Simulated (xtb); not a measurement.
# C2H6AlBFN (SMILES N[CH]1B[CH](F)[AlH]1): a chain of runs, part 2 of 2

xtb 6.7.1 later snapshot. Earlier steps stand in the parts before.

**4. The harmonic vibrations at GFN1-xTB (C2, C4 given mass 13.00335 u) (run 3)**

Input file input.inp:

```
$hess
   isotope: 2,13.00335
   isotope: 4,13.00335
$end
```

Input file start.xyz:

```xyz
12

N     -1.02226100    -0.70301800     0.71448000
C      0.24846500    -0.01801400     1.09485300
B      0.96856800     0.64205400    -0.17748300
C      0.56818300     0.44274000    -1.53768400
F     -0.42442900    -0.59590400    -1.91372100
Al    -1.79025400     0.50766000    -1.01911600
H     -0.74468300    -1.58186600     0.28145400
H     -1.48894500    -0.96753700     1.57779500
H      0.89678600    -0.73667700     1.61663400
H      1.84572600     1.43062800     0.03708500
H      1.03040000     0.76355900    -2.46487900
H     -0.01045600     0.76127600     1.82458100
```

Command:

```console
$ xtb start.xyz --gfn 1 --hess -I input.inp > out.txt
```

Standard output, cut to the lines that bear on the results:

```text
* xtb version 6.7.1
[...]
          :  # basis functions                  42          :
[...]
          :  # electrons                        32          :
[...]
          :  Hamiltonian                  GFN1-xTB          :
[...]
          :  net charge                          0          :
          :  unpaired electrons                  0          :
[...]
   *** convergence criteria satisfied after 9 iterations ***
[...]
         ::                     SUMMARY                     ::
         :::::::::::::::::::::::::::::::::::::::::::::::::::::
         :: total energy             -18.536824346924 Eh    ::
         :: gradient norm              0.000110806976 Eh/a0 ::
         :: HOMO-LUMO gap              5.302965778214 eV    ::
         ::.................................................::
         :: SCC energy               -18.687881104588 Eh    ::
         :: -> electrostatic           0.027045090036 Eh    ::
         :: repulsion energy           0.155329811082 Eh    ::
         :: dispersion energy         -0.004273053418 Eh    ::
         :: halogen bond corr.         0.000000000000 Eh    ::
         :: add. restraining           0.000000000000 Eh    ::
         :: total charge               0.000000000000 e     ::
         :::::::::::::::::::::::::::::::::::::::::::::::::::::
[...]
        16        2.0000           -0.3647166              -9.9244 (HOMO)
        17                         -0.1698361              -4.6215 (LUMO)
[...]
 projected vibrational frequencies (cm⁻¹)
eigval :       -0.00    -0.00    -0.00     0.00     0.00     0.00
eigval :       90.97   164.97   207.93   232.10   282.92   315.50
eigval :      352.85   400.44   578.26   624.44   691.70   717.35
eigval :      795.19   844.70   965.97  1008.40  1050.17  1101.92
eigval :     1182.42  1261.05  1317.74  1420.46  1459.18  1554.14
eigval :     2462.81  2939.67  2954.30  3063.51  3373.14  3432.05
 reduced masses (amu)
    1:      8.69    2:      4.63    3:     10.36    4:      5.18    5:      7.69    6:      5.54
[...]
          | TOTAL ENERGY              -18.536824346924 Eh   |
          | TOTAL ENTHALPY            -18.444286863525 Eh   |
          | TOTAL FREE ENERGY         -18.484267510692 Eh   |
          | GRADIENT NORM               0.000110827811 Eh/α |
[...]
```

Standard error:

```text
normal termination of xtb
```

It also wrote vibspectrum:

```text
$vibrational spectrum
#  mode     symmetry     wave number   IR intensity    selection rules
#                         cm**(-1)      (km*mol⁻¹)        IR
     1                      -0.00         0.00000          -
     2                      -0.00         0.00000          -
     3                      -0.00         0.00000          -
     4                       0.00         0.00000          -
     5                       0.00         0.00000          -
     6                       0.00         0.00000          -
     7        a             90.97         2.03879         YES
     8        a            164.97        19.48659         YES
     9        a            207.93        12.86170         YES
    10        a            232.10        44.62882         YES
    11        a            282.92        37.44092         YES
    12        a            315.50        16.94207         YES
    13        a            352.85        76.87487         YES
    14        a            400.44       118.02244         YES
    15        a            578.26        63.88863         YES
    16        a            624.44        33.91879         YES
    17        a            691.70        39.81177         YES
    18        a            717.35        52.55862         YES
    19        a            795.19        14.05250         YES
    20        a            844.70        27.98046         YES
    21        a            965.97        35.21775         YES
    22        a           1008.40         5.15916         YES
    23        a           1050.17       133.40711         YES
    24        a           1101.92        45.94164         YES
    25        a           1182.42        46.81860         YES
    26        a           1261.05        80.54082         YES
    27        a           1317.74         6.81809         YES
    28        a           1420.46        56.98038         YES
    29        a           1459.18         1.99894         YES
    30        a           1554.14       105.40700         YES
    31        a           2462.81       150.49069         YES
    32        a           2939.67        52.12209         YES
    33        a           2954.30        44.18371         YES
    34        a           3063.51        32.41113         YES
    35        a           3373.14         5.24593         YES
    36        a           3432.05         1.43487         YES
$end
```

Run time: 0.6 s. Hardware: 1 thread of Arm Neoverse V1, shared host.

**5. Vibrational wavenumbers at GFN1-xTB (C2 given mass 14.00324 u) (run 4)**

Input file xtb.inp:

```
$chrg 0
$spin 0
$hess
   modify mass: 2,14.00324
$end
```

Input file struc.xyz:

```xyz
12

N     -1.02226100    -0.70301800     0.71448000
C      0.24846500    -0.01801400     1.09485300
B      0.96856800     0.64205400    -0.17748300
C      0.56818300     0.44274000    -1.53768400
F     -0.42442900    -0.59590400    -1.91372100
Al    -1.79025400     0.50766000    -1.01911600
H     -0.74468300    -1.58186600     0.28145400
H     -1.48894500    -0.96753700     1.57779500
H      0.89678600    -0.73667700     1.61663400
H      1.84572600     1.43062800     0.03708500
H      1.03040000     0.76355900    -2.46487900
H     -0.01045600     0.76127600     1.82458100
```

Command:

```console
$ xtb --hess -I xtb.inp --gfn 1 -- struc.xyz > out.txt
```

Standard output, cut to the lines that bear on the results:

```text
* xtb version 6.7.1
[...]
          :  # basis functions                  42          :
[...]
          :  # electrons                        32          :
[...]
          :  Hamiltonian                  GFN1-xTB          :
[...]
          :  net charge                          0          :
          :  unpaired electrons                  0          :
[...]
   *** convergence criteria satisfied after 9 iterations ***
[...]
         ::                     SUMMARY                     ::
         :::::::::::::::::::::::::::::::::::::::::::::::::::::
         :: total energy             -18.536824346924 Eh    ::
         :: gradient norm              0.000110806976 Eh/a0 ::
         :: HOMO-LUMO gap              5.302965778214 eV    ::
         ::.................................................::
         :: SCC energy               -18.687881104588 Eh    ::
         :: -> electrostatic           0.027045090036 Eh    ::
         :: repulsion energy           0.155329811082 Eh    ::
         :: dispersion energy         -0.004273053418 Eh    ::
         :: halogen bond corr.         0.000000000000 Eh    ::
         :: add. restraining           0.000000000000 Eh    ::
         :: total charge               0.000000000000 e     ::
         :::::::::::::::::::::::::::::::::::::::::::::::::::::
[...]
        16        2.0000           -0.3647166              -9.9244 (HOMO)
        17                         -0.1698361              -4.6215 (LUMO)
[...]
 projected vibrational frequencies (cm⁻¹)
eigval :       -0.00    -0.00    -0.00    -0.00     0.00     0.00
eigval :       90.53   165.17   208.25   233.41   285.70   315.99
eigval :      353.13   400.88   580.23   624.79   695.17   724.62
eigval :      791.45   839.30   969.82   994.63  1049.34  1098.88
eigval :     1184.18  1257.26  1307.58  1436.96  1458.81  1554.00
eigval :     2462.83  2933.66  2947.00  3072.69  3373.14  3432.05
 reduced masses (amu)
    1:      7.01    2:      6.81    3:      5.79    4:      5.77    5:      8.64    6:      5.68
[...]
          | TOTAL ENERGY              -18.536824346924 Eh   |
          | TOTAL ENTHALPY            -18.444305810576 Eh   |
          | TOTAL FREE ENERGY         -18.484273912587 Eh   |
          | GRADIENT NORM               0.000110827811 Eh/α |
[...]
```

Standard error:

```text
normal termination of xtb
```

It took 0.6 s on 1 thread of Arm Neoverse V1, shared host.

**6. What came out**

What follows sums up all 2 parts.

| quantity | value |
| --- | --- |
| run 1, GFN1-xTB: total energy at the end | -18.53682 Eh |
| run 1, GFN1-xTB: dipole moment | 4.80 D |
| run 1, GFN1-xTB: HOMO energy | -9.92 eV |
| run 1, GFN1-xTB: LUMO energy | -4.62 eV |
| run 1, GFN1-xTB: HOMO–LUMO gap | 5.30 eV |
| run 1, GFN1-xTB: dispersion energy | -11.22 kJ/mol |
| run 2, GFN1-xTB: lowest harmonic wavenumber | 92 cm⁻¹ |
| run 2, GFN1-xTB: highest harmonic wavenumber | 3432 cm⁻¹ |
| run 2, GFN1-xTB: zero-point energy | 221.3 kJ/mol |
| run 3, GFN1-xTB: lowest harmonic wavenumber | 91 cm⁻¹ |
| run 3, GFN1-xTB: zero-point energy | 220.4 kJ/mol |

In words: The optimisation (run 1, GFN1-xTB) took 80 steps and changed the energy by -5.130 eV. Bonds broke or formed on the way. All 30 modes (run 2, GFN1-xTB) are real, so the shape is a minimum at this level. Mulliken charges (run 2, GFN1-xTB) run from -0.40 on N1 to +0.26 on Al6. All 30 modes (run 3, GFN1-xTB) are real, so the shape is a minimum at this level. All 30 modes (run 4, GFN1-xTB) are real, so the shape is a minimum at this level. Mulliken charges (run 4, GFN1-xTB) run from -0.40 on N1 to +0.26 on Al6.
